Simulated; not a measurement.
# Rb2Ni: the cost of one run

Method: DFT PBEsol, scalar-relativistic, plane waves, PAW.

1 further run of the same task is left out (set aside as unsound or not needed). Runs told in other sessions of the task aren't counted.

### 1 The system as given

The structure is hexagonal, space group P6/mmm (No. 191). Conventional cell: a = 4.201 Å, b = 4.201 Å, c = 2.662 Å, α = 90.00°, β = 90.00°, γ = 120.00°. Around Li (site symmetry -6m2) lie 5 Li at 2.43 to 2.66 Å and 6 Pd at 2.77 Å. Around Pd (site symmetry 6/mmm) lie 2 Pd at 2.66 Å and 12 Li at 2.77 Å.

As a file:

```cif
data_structure
_symmetry_space_group_name_H-M 'P6/mmm'
_symmetry_Int_Tables_number 191
_cell_length_a 4.2006
_cell_length_b 4.2006
_cell_length_c 2.6621
_cell_angle_alpha 90.000
_cell_angle_beta 90.000
_cell_angle_gamma 120.000
_cell_volume 40.68
loop_
_atom_site_label
_atom_site_type_symbol
_atom_site_symmetry_multiplicity
_atom_site_Wyckoff_symbol
_atom_site_fract_x
_atom_site_fract_y
_atom_site_fract_z
_atom_site_occupancy
Li1 Li 2 d 0.33333 0.66667 0.50000 1
Pd1 Pd 1 a 0.00000 0.00000 0.00000 1
```

This cell was relaxed beforehand with the same method: volume 13.56 Å³/atom, gap on the mesh none (metal).

### 2 Swap Li → Rb, Pd → Ni

The start of Rb2Ni: fractional positions of relaxed Li2Pd, cell scaled by 1.279, a guess from tabulated radii. Atoms that may carry a moment start with parallel spins.

### 3 Quick check of gap, pressure and forces (Rb2Ni)

Input file input.yaml:

```yaml
crystal:
  lattice:
    - [5.3707597971, 0.0, 0.0]
    - [-2.6853798986, 4.6512144219, 0.0]
    - [0.0, 0.0, 3.4036213157]
  atoms:
    - { symbol: Rb, position: [0.3333333333, 0.6666666667, 0.5] }
    - { symbol: Rb, position: [0.6666666667, 0.3333333333, 0.5] }
    - { symbol: Ni, position: [0.0, 0.0, 0.0], spin: 2.0 }
basis:
  ecutwfc: 420
kpoints:
  mp_grid: { grid: [6, 6, 6] }
hamiltonian:
  xc: pbesol
scf:
  occupations: { method: gaussian, width: 0.1 }
  lower_state_search: "off"
output:
  forces: true
  stress: true
  eigenvalues: true
  populations: true
magnetization:
  spin_polarized: true
```

Command:

```console
> dft run input.yaml --threads 1 --pin off --max-ram 2560MiB --backend cpu --events-out ev --progress --plain --runs-dir out
```

**Question.** How long does this run take on 1 thread of Intel Xeon 6975P-C (Granite Rapids), shared host, and how much memory does it need?

About 5.8 s, with a peak of 0.45 GiB.
